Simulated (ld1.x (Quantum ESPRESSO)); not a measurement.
# Pseudopotential generation for Cr: TM, LDA (PW92)

Do these settings give a usable potential? It is generated, then checked for transferability, scattering, ghosts and hardness.

Method: ld1.x (Quantum ESPRESSO) 7.5, LDA (PW92), scalar-relativistic.

**1. Starting point**

Typed settings, in words:

| Quantity | Value |
| --- | --- |
| element | chromium (Cr, Z = 24) |
| type | norm-conserving Troullier–Martins (Kleinman–Bylander form) |
| frozen core | [Ar] |
| valence charge | 6 |
| reference configuration | 3d5 4s1 4p0 |
| partial waves | 4s (bound): rc 2.00 bohr; 4p (bound, empty): rc 4.20 bohr; 3d (bound): rc 1.20 bohr |
| local potential | all-electron potential smoothed inside 0.90 bohr (lloc = -1) |
| core correction | not asked for |

The outer shells as boxes (Hund's rule for the drawing; the calculation is spin-unpolarised):

```
[Ar] core
3d [↑ ][↑ ][↑ ][↑ ][↑ ]
4s [↑ ]
4p [  ][  ][  ]
```

**2. Generating the potential**

Cr.in reads:

```
 &input
   title='Cr', zed=24., rel=1, dft='PW', iswitch=3,
   config='[Ar] 3d5 4s1 4p0',
   nld=3, rlderiv=4.55, eminld=-2.0, emaxld=5.0, deld=0.02
 /
 &inputp
   pseudotype=2, tm=.true., lloc=-1, rcloc=0.90,
   nlcc=.false.,
   file_pseudopw='Cr.UPF', file_wfcaegen='ae.wfc', file_wfcncgen='nc.wfc', file_beta='beta', file_chi='chi'
 /
3
4S  1  0   1.00   0.00  2.00  2.00  0.0
4P  2  1   0.00   0.00  4.20  4.20  0.0
3D  3  2   5.00   0.00  1.20  1.20  0.0
 &test
   configts(1)='3d5 4s1 4p0'
 /
```

On the command line:

```
$ ld1.x < Cr.in > Cr.out
```

What the program wrote to Cr.out (without the banner and most projector matrices):

```text
     Program LD1 v.7.5
     --------------------------- All-electron run ----------------------------

     Cr
     scalar relativistic calculation

     atomic number is 24.00
     dft =PW   lsd =0 sic =0 latt =0  beta=0.20 tr2=1.0E-14
     Exchange-correlation= PW
                           (   1   4   0   0   0   0   0)
     mesh =1183 r(mesh) =  99.18097 a.u. xmin = -7.00 dx = 0.01250
     1 Ry =  13.60569312 eV, c = 137.03599908

     n l     nl                  e(Ry)          e(Ha)          e(eV)
     1 0     1S 1( 2.00)      -431.1948      -215.5974     -5866.7035
     2 0     2S 1( 2.00)       -48.9107       -24.4553      -665.4634
     2 1     2P 1( 6.00)       -41.1808       -20.5904      -560.2937
     3 0     3S 1( 2.00)        -5.4065        -2.7033       -73.5598
     3 1     3P 1( 6.00)        -3.3331        -1.6665       -45.3486
     3 2     3D 1( 5.00)        -0.2300        -0.1150        -3.1288
     4 0     4S 1( 1.00)        -0.3081        -0.1540        -4.1914
     4 1     4P 1( 0.00)        -0.0793        -0.0396        -1.0787

     final scf error:  8.0E-15 reached in  27 iterations

     Etot =   -2096.962162 Ry,   -1048.481081 Ha,  -28530.623666 eV

     Ekin =    2117.099839 Ry,    1058.549919 Ha,   28804.610715 eV
     Encl =   -5008.509684 Ry,   -2504.254842 Ha,  -68144.245768 eV
     Eh   =     887.488803 Ry,     443.744401 Ha,   12074.900301 eV
     Exc  =     -93.041119 Ry,     -46.520560 Ha,   -1265.888914 eV

     normalization and overlap integrals

     s(1S/1S) =  1.000000  <r> =   0.0637  <r2> =    0.0055  r(max) =   0.0417
     s(2S/2S) =  1.000000  <r> =   0.2939  <r2> =    0.1021  r(max) =   0.2428
     s(2P/2P) =  1.000000  <r> =   0.2602  <r2> =    0.0834  r(max) =   0.1988
     s(3S/3S) =  1.000000  <r> =   0.9036  <r2> =    0.9446  r(max) =   0.7764
     s(3P/3P) =  1.000000  <r> =   0.9672  <r2> =    1.1077  r(max) =   0.7961
     s(3D/3D) =  1.000000  <r> =   1.5113  <r2> =    3.2887  r(max) =   0.8369
     s(4S/4S) =  1.000000  <r> =   3.3953  <r2> =   13.4409  r(max) =   2.7441
     s(4P/4P) =  1.000000  <r> =   5.0444  <r2> =   30.5104  r(max) =   3.8457

     ------------------------ End of All-electron run ------------------------

     --------------------- Generating NC pseudopotential ---------------------

      Generating local potential from pseudized AE potential:
      Matching radius rcloc =   0.9000

      Local pseudo, rcloc= 0.902 Estimated cut-off energy=    30.24 Ry

      Wfc   4S  rcut= 2.008  Using Troullier-Martins method

      Wfc   4P  rcut= 4.250  Using Troullier-Martins method

      Wfc   3D  rcut= 1.188  Using Troullier-Martins method

     ------------------- End of pseudopotential generation -------------------

     [... the all-electron block is printed once more ...]


     Computing logarithmic derivative in   4.55268
     Computing logarithmic derivative in   4.55268
     Computing the partial wave expansion
     R is outside the sphere for l=    0 j= 0.00
     R is outside the sphere for l=    1 j= 0.00
     R is outside the sphere for l=    2 j= 0.00

     ---------------------- Testing the pseudopotential ----------------------

     Cr
     scalar relativistic calculation

     atomic number is 24.00   valence charge is  6.00
     dft =PW   lsd =0 sic =0 latt =0  beta=0.20 tr2=1.0E-14
     mesh =1183 r(mesh) =  99.18097 xmin = -7.00 dx = 0.01250

     n l     nl             e AE (Ry)        e PS (Ry)    De AE-PS (Ry)
     3 2     3D   1( 5.00)       -0.22996       -0.22995       -0.00001
     1 0     4S   1( 1.00)       -0.30806       -0.30806       -0.00000
     2 1     4P   1( 0.00)       -0.07928       -0.07928        0.00000

     eps = 7.2E-16  iter =  6

     Etot =   -2096.962162 Ry,   -1048.481081 Ha,  -28530.623666 eV
     Etotps =   -19.490065 Ry,      -9.745032 Ha,    -265.175838 eV

     Ekin =      42.903566 Ry,      21.451783 Ha,     583.732748 eV
     Encl =     -72.096732 Ry,     -36.048366 Ha,    -980.926008 eV
     Ehrt =      19.485967 Ry,       9.742984 Ha,     265.120089 eV
     Ecxc =      -4.711459 Ry,      -2.355729 Ha,     -64.102660 eV
     Epseu=      -5.071407 Ry,      -2.535704 Ha,     -69.000008 eV

     ---------------------- End of pseudopotential test ----------------------
```

It took 2 s on 1 thread of Neoverse-N1, shared host. This counts the later configuration tests of the new file too.

Partial waves on a coarse radial grid (AE all-electron, PS pseudo):

```
r (bohr)    4s AE   4s PS
   0.210   0.1498  0.0366
   0.420  -0.0931  0.0719
   0.630  -0.2481  0.1053
   0.840  -0.2009  0.1382
   1.050  -0.0565  0.1752
   1.260   0.1069  0.2241
   1.470   0.2537  0.2923
   1.680   0.3719  0.3773
   1.890   0.4601  0.4602
   2.100   0.5215  0.5215
   2.310   0.5603  0.5603
   2.520   0.5808  0.5808
   2.730   0.5868  0.5868
   2.940   0.5817  0.5817
   3.150   0.5681  0.5681
   3.360   0.5483  0.5483
   3.570   0.5242  0.5242
   3.780   0.4971  0.4971
   3.990   0.4683  0.4683
   4.200   0.4385  0.4385
   4.410   0.4087  0.4087
   4.620   0.3792  0.3792
   4.830   0.3504  0.3504
   5.040   0.3228  0.3228
   5.250   0.2964  0.2964
   5.460   0.2714  0.2714
```

**3. Transferability test**

Cr.test.in reads:

```
 &input
   title='Cr', zed=24., rel=1, dft='PW', iswitch=2,
   config='[Ar] 3d5 4s1 4p0'
 /
 &test
   file_pseudo='Cr.UPF', nconf=10,
   configts(1)='3d5 4s1 4p0',
   configts(2)='3d5 4s0 4p0',
   configts(3)='3d4 4s0 4p0',
   configts(4)='3d3 4s0 4p0',
   configts(5)='3d6 4s0 4p0',
   configts(6)='3d5 4s0.5 4p0',
   configts(7)='3d5 4s0 4p1',
   configts(8)='3d4 4s1 4p1',
   configts(9)='3d5 4s1 4p0', lsdts(9)=1,
   configts(10)='3d5 4s0 4p0', lsdts(10)=1
 /
```

On the command line:

```
$ ld1.x < Cr.test.in > Cr.test.out
```

Cr.test.out, the pseudopotential blocks, each with the warnings that came before it:

```text
     ---------------------- Testing the pseudopotential ----------------------

     Cr
     scalar relativistic calculation

     atomic number is 24.00   valence charge is  6.00
     dft =PW   lsd =0 sic =0 latt =0  beta=0.20 tr2=1.0E-14
     mesh =1183 r(mesh) =  99.18097 xmin = -7.00 dx = 0.01250

     n l     nl             e AE (Ry)        e PS (Ry)    De AE-PS (Ry)
     3 2     3D   1( 5.00)       -0.22996       -0.22995       -0.00001
     1 0     4S   1( 1.00)       -0.30806       -0.30806       -0.00000
     2 1     4P   1( 0.00)       -0.07928       -0.07928        0.00000

     eps = 8.0E-16  iter =  6

     Etot =   -2096.962162 Ry,   -1048.481081 Ha,  -28530.623666 eV
     Etotps =   -19.490065 Ry,      -9.745032 Ha,    -265.175838 eV

     Ekin =      42.903566 Ry,      21.451783 Ha,     583.732749 eV
     Encl =     -72.096732 Ry,     -36.048366 Ha,    -980.926008 eV
     Ehrt =      19.485967 Ry,       9.742984 Ha,     265.120089 eV
     Ecxc =      -4.711459 Ry,      -2.355729 Ha,     -64.102660 eV
     Epseu=      -5.071407 Ry,      -2.535704 Ha,     -69.000008 eV

     ---------------------- End of pseudopotential test ----------------------

     ---------------------- Testing the pseudopotential ----------------------

     Cr
     [...]
     n l     nl             e AE (Ry)        e PS (Ry)    De AE-PS (Ry)
     3 2     3D   1( 5.00)       -0.74678       -0.74236       -0.00443
     1 0     4S   1( 0.00)       -0.74823       -0.74826        0.00003
     2 1     4P   1( 0.00)       -0.44811       -0.44973        0.00162

     eps = 2.5E-16  iter =  8

     Etot =   -2096.437911 Ry,   -1048.218956 Ha,  -28523.490874 eV
     Etotps =   -18.965611 Ry,      -9.482805 Ha,    -258.040278 eV
     dEtot_ae =       0.524251 Ry
     dEtot_ps =       0.524454 Ry,   Delta E=      -0.000203 Ry

     [...]
     ---------------------- End of pseudopotential test ----------------------

     Warning: n=2, l=1 expected 0 nodes, found 1
     ---------------------- Testing the pseudopotential ----------------------

     Cr
     [...]
     n l     nl             e AE (Ry)        e PS (Ry)    De AE-PS (Ry)
     3 2     3D   1( 4.00)       -1.70105       -1.70395        0.00290
     1 0     4S   1( 0.00)       -1.37871       -1.37251       -0.00619  !
     2 1     4P   1( 0.00)       -0.98828       -0.98828        0.00000

     eps = 6.6E-17  iter = 10

     Etot =   -2095.236699 Ry,   -1047.618349 Ha,  -28507.147544 eV
     Etotps =   -17.767223 Ry,      -8.883611 Ha,    -241.735383 eV
     dEtot_ae =       1.725463 Ry
     dEtot_ps =       1.722842 Ry,   Delta E=       0.002622 Ry

     [...]
     ---------------------- End of pseudopotential test ----------------------

     Warning: n=1, l=0 expected 0 nodes, found 1
     ---------------------- Testing the pseudopotential ----------------------

     Cr
     [...]
     n l     nl             e AE (Ry)        e PS (Ry)    De AE-PS (Ry)
     3 2     3D   1( 3.00)       -2.89564       -2.93488        0.03924  !
     1 0     4S   1( 0.00)       -2.12806       -2.51556        0.38750  !
     2 1     4P   1( 0.00)       -1.65522       -1.65522        0.00000

     eps = 4.9E-15  iter =  8

     Etot =   -2092.956038 Ry,   -1046.478019 Ha,  -28476.117579 eV
     Etotps =   -15.467915 Ry,      -7.733958 Ha,    -210.451707 eV
     dEtot_ae =       4.006124 Ry
     dEtot_ps =       4.022149 Ry,   Delta E=      -0.016026 Ry

     [...]
     ---------------------- End of pseudopotential test ----------------------

     ---------------------- Testing the pseudopotential ----------------------

     Cr
     [...]
     n l     nl             e AE (Ry)        e PS (Ry)    De AE-PS (Ry)
     3 2     3D   1( 6.00)       -0.11051       -0.11110        0.00059
     1 0     4S   1( 0.00)       -0.27455       -0.27852        0.00396
     2 1     4P   1( 0.00)       -0.06840       -0.07074        0.00234

     eps = 1.1E-15  iter = 12

     Etot =   -2096.835716 Ry,   -1048.417858 Ha,  -28528.903275 eV
     Etotps =   -19.361422 Ry,      -9.680711 Ha,    -263.425571 eV
     dEtot_ae =       0.126446 Ry
     dEtot_ps =       0.128642 Ry,   Delta E=      -0.002196 Ry

     [...]
     ---------------------- End of pseudopotential test ----------------------

     ---------------------- Testing the pseudopotential ----------------------

     Cr
     [...]
     n l     nl             e AE (Ry)        e PS (Ry)    De AE-PS (Ry)
     3 2     3D   1( 5.00)       -0.47589       -0.47419       -0.00170
     1 0     4S   1( 0.50)       -0.52233       -0.52253        0.00020
     2 1     4P   1( 0.00)       -0.25687       -0.25746        0.00059

     eps = 1.1E-15  iter =  9

     Etot =   -2096.755296 Ry,   -1048.377648 Ha,  -28527.809112 eV
     Etotps =   -19.283111 Ry,      -9.641556 Ha,    -262.360097 eV
     dEtot_ae =       0.206866 Ry
     dEtot_ps =       0.206953 Ry,   Delta E=      -0.000087 Ry

     [...]
     ---------------------- End of pseudopotential test ----------------------

     ---------------------- Testing the pseudopotential ----------------------

     Cr
     [...]
     n l     nl             e AE (Ry)        e PS (Ry)    De AE-PS (Ry)
     3 2     3D   1( 5.00)       -0.32984       -0.32770       -0.00214
     1 0     4S   1( 0.00)       -0.37848       -0.37775       -0.00073
     2 1     4P   1( 1.00)       -0.13551       -0.13554        0.00003

     eps = 4.6E-15  iter = 15

     Etot =   -2096.726942 Ry,   -1048.363471 Ha,  -28527.423334 eV
     Etotps =   -19.255154 Ry,      -9.627577 Ha,    -261.979717 eV
     dEtot_ae =       0.235220 Ry
     dEtot_ps =       0.234911 Ry,   Delta E=       0.000310 Ry

     [...]
     ---------------------- End of pseudopotential test ----------------------

     BEWARE! Errors in PS-KS equations
     ---------------------- Testing the pseudopotential ----------------------

     Cr
     [...]
     n l     nl             e AE (Ry)        e PS (Ry)    De AE-PS (Ry)
     3 2     3D   1( 4.00)       -0.56346       -1.04265        0.47919  !
     1 0     4S   1( 1.00)       -0.44065       -0.85444        0.41379  !
     2 1     4P   1( 1.00)       -0.16332       -0.16332        0.00000

     eps = 5.8E-15  iter = 25

     Etot =   -2096.696336 Ry,   -1048.348168 Ha,  -28527.006918 eV
     Etotps =   -19.044839 Ry,      -9.522420 Ha,    -259.118235 eV
     dEtot_ae =       0.265826 Ry
     dEtot_ps =       0.445226 Ry,   Delta E=      -0.179399 Ry

     [...]
     ---------------------- End of pseudopotential test ----------------------

     ---------------------- Testing the pseudopotential ----------------------

     Cr
     [...]
     n l     nl             e AE (Ry)        e PS (Ry)    De AE-PS (Ry)
     3 2     3D   1( 5.00)       -0.28564       -0.30356        0.01792  !
     1 0     4S   1( 1.00)       -0.34086       -0.33198       -0.00888  !
     2 1     4P   1( 0.00)       -0.09535       -0.09012       -0.00523  !
     3 2     3D   2( 0.00)       -0.01541       -0.00462       -0.01078  !
     1 0     4S   2( 0.00)       -0.18684       -0.12803       -0.05881  !
     2 1     4P   2( 0.00)       -0.01739       -0.00630       -0.01109  !

     eps = 5.8E-15  iter = 13

     Etot =   -2097.336508 Ry,   -1048.668254 Ha,  -28535.716902 eV
     Etotps =   -20.295560 Ry,     -10.147780 Ha,    -276.135159 eV
     dEtot_ae =      -0.374346 Ry
     dEtot_ps =      -0.805495 Ry,   Delta E=       0.431149 Ry

     [...]
     ---------------------- End of pseudopotential test ----------------------

     ---------------------- Testing the pseudopotential ----------------------

     Cr
     [...]
     n l     nl             e AE (Ry)        e PS (Ry)    De AE-PS (Ry)
     3 2     3D   1( 5.00)       -0.81728       -0.83600        0.01871  !
     1 0     4S   1( 0.00)       -0.78080       -0.77033       -0.01047  !
     2 1     4P   1( 0.00)       -0.46651       -0.49858        0.03208  !
     3 2     3D   2( 0.00)       -0.54475       -0.18580       -0.35895  !
     1 0     4S   2( 0.00)       -0.64974       -0.56465       -0.08509  !
     2 1     4P   2( 0.00)       -0.38198       -0.34025       -0.04173  !

     eps = 4.4E-17  iter = 11

     Etot =   -2096.778045 Ry,   -1048.389022 Ha,  -28528.118623 eV
     Etotps =   -19.746404 Ry,      -9.873202 Ha,    -268.663508 eV
     dEtot_ae =       0.184117 Ry
     dEtot_ps =      -0.256339 Ry,   Delta E=       0.440456 Ry

     [...]
     ---------------------- End of pseudopotential test ----------------------
```

1 test gave no usable energy difference (3d4 4s1 4p1).

Excitation and ionisation energies from 3d5 4s1 4p0, with the error of the potential. Spin-polarised rows fill open shells by Hund's rule and count from the unpolarised reference. A star marks tests that logged a warning.

| valence configuration | charge | ΔE all-electron (eV) | error AE − PS (meV) |
| --- | --- | --- | --- |
| 3d5 4s0 4p0 | +1 | 7.133 | -2.8 |
| 3d4 4s0 4p0 * | +2 | 23.476 | +36 |
| 3d3 4s0 4p0 * | +3 | 54.506 | -218 |
| 3d6 4s0 4p0 | 0 | 1.720 | -30 |
| 3d5 4s0.5 4p0 | +0.5 | 2.815 | -1.2 |
| 3d5 4s0 4p1 | 0 | 3.200 | +4.2 |
| 3d5 4s1 4p0 (spin-polarised) | 0 | -5.093 | +5866 |
| 3d5 4s0 4p0 (spin-polarised) | +1 | 2.505 | +5993 |

**4. Scattering by logarithmic derivatives**

Taken from the files of the generation run. The phase is arctan(r·u′/u) with u = r·R, unwrapped, with energies in Ry. A pole is an energy at which the radial function vanishes at the test radius. The pseudo phase is shifted by a multiple of π to meet the all-electron one at the reference energy. Levels narrower than the energy grid can be missing from the poles. The last column is the largest difference on the grid between −1 and +1 Ry.

| channel | radius (bohr) | reference (Ry) | poles AE | poles PS | window around the reference with phases within 0.05 rad (Ry) | largest difference near zero (rad) |
| --- | --- | --- | --- | --- | --- | --- |
| s | 4.55 | -0.31 | -0.09, 2.12 | -0.09, 1.75, 3.29 | below 0.6 | 0.364 |
| p | 4.55 | -0.08 | 0.36, 2.65 | 0.36, 2.35 | below 1.0 | 0.027 |
| d | 4.55 | -0.23 | -0.21, 1.20, 3.60 | -0.21, 1.20, 3.62 | below 2.2 | 0.002 |

Phases (rad) along the scan:

```
E (Ry)    s AE    s PS    p AE    p PS
 -2.00   1.402   1.402   1.408   1.408
 -1.52   1.370   1.370   1.381   1.381
 -1.04   1.305   1.305   1.332   1.332
 -0.56   0.992   0.992   1.204   1.203
 -0.08  -1.575  -1.576  -0.357  -0.357
  0.40  -1.868  -1.881  -1.592  -1.596
  0.88  -3.233  -3.597  -1.835  -1.861
  1.36  -4.499  -4.573  -3.301  -3.831
  1.84  -4.663  -4.741  -4.512  -4.580
  2.32  -4.741  -5.123  -4.661  -4.707
  2.80  -4.817  -7.726  -4.733  -4.796
  3.28  -4.971  -7.852  -4.801  -4.982
  3.76  -6.465  -7.923  -4.928  -7.168
  4.24  -7.636  -8.035  -5.968  -7.713
  4.72  -7.766  -8.748  -7.612  -7.803
```

**5. Plane-wave convergence, by spherical Bessel functions**

A separate test, outside the generator: the pseudo-atom's Hamiltonian at the reference potential is diagonalised in spherical Bessel functions j_l(qr) that vanish at 20 bohr, with q² up to the cutoff.

All-electron valence levels (Ry): 4s -0.3081, 4p -0.0793, 3d -0.2300. The lowest levels of each channel (Ry) by cutoff; the last column sums, over occupied levels, occupation times the distance from the level at 400 Ry. A positive value at high cutoff is not a bound level.

```
cutoff (Ry)      s #1     s #2     p #1     p #2     d #1    f #1  Σ f·Δε (mRy)
          8   -2.0574  -0.2859  -0.0793   0.0499   0.0515  0.1078        1429.2
         21   -9.7761  -0.3074  -0.6703  -0.0793   0.0495  0.1078        1397.9
         40  -12.4869  -0.3080  -2.6612  -0.0793   0.0426  0.1078        1362.9
         70  -13.4838  -0.3080  -3.5289  -0.0793  -0.0883  0.1078         708.1
        110  -13.6103  -0.3081  -3.6762  -0.0793  -0.2185  0.1078          57.1
        140  -13.6209  -0.3081  -3.6851  -0.0793  -0.2295  0.1078           2.3
        160  -13.6218  -0.3081  -3.6864  -0.0793  -0.2298  0.1078           0.6
        200  -13.6221  -0.3081  -3.6867  -0.0793  -0.2299  0.1078           0.4
        400  -13.6221  -0.3081  -3.6868  -0.0793  -0.2299  0.1078           0.0
```

The sum stays within 10 mRy from 140 Ry and within 1 mRy from 160 Ry. The sum leaves out empty levels, which can need more. Ghost test: ghost states, bound below the all-electron valence or empty levels of the same l: s at -185.3 eV, p at -50.2 eV.

**6. Summary of results**

| quantity | value |
| --- | --- |
| cutoffs for 10 and 1 mRy, occupied levels | 140 Ry and 160 Ry |
| bound ghosts | s at -185.34 eV, p at -50.16 eV |
| largest test error (AE − PS), unpolarised tests | -218 meV, for 3d3 4s0 4p0 (one of 3 tests with a warning) (1 test unsolved) |
| largest phase difference near zero energy, channels read | 0.364 rad |

A bound ghost (s, p) makes it unfit for use: electrons can fall into a state that the atom doesn't have. By total energies transferability is poor: the largest error is 218 meV on 54.5 eV, for 3d3 4s0 4p0. That test lies far up in energy; among those under 40 eV, nearer to bonding, the largest error is 36 meV. The spin-polarised tests miss by far more, up to 5993 meV (3d5 4s0 4p0). Of the tests 1 gave no usable energy difference, which is a warning in itself. It counts as very hard, with 140 Ry needed at the looser tolerance. The slowest occupied level is 3d: taken alone it needs 140 Ry to come within 1 mRy, against 18 Ry for 4s. Near zero energy the largest phase difference among the channels read is 0.36 rad, in the s channel. All of this concerns the isolated atom, not yet a solid.
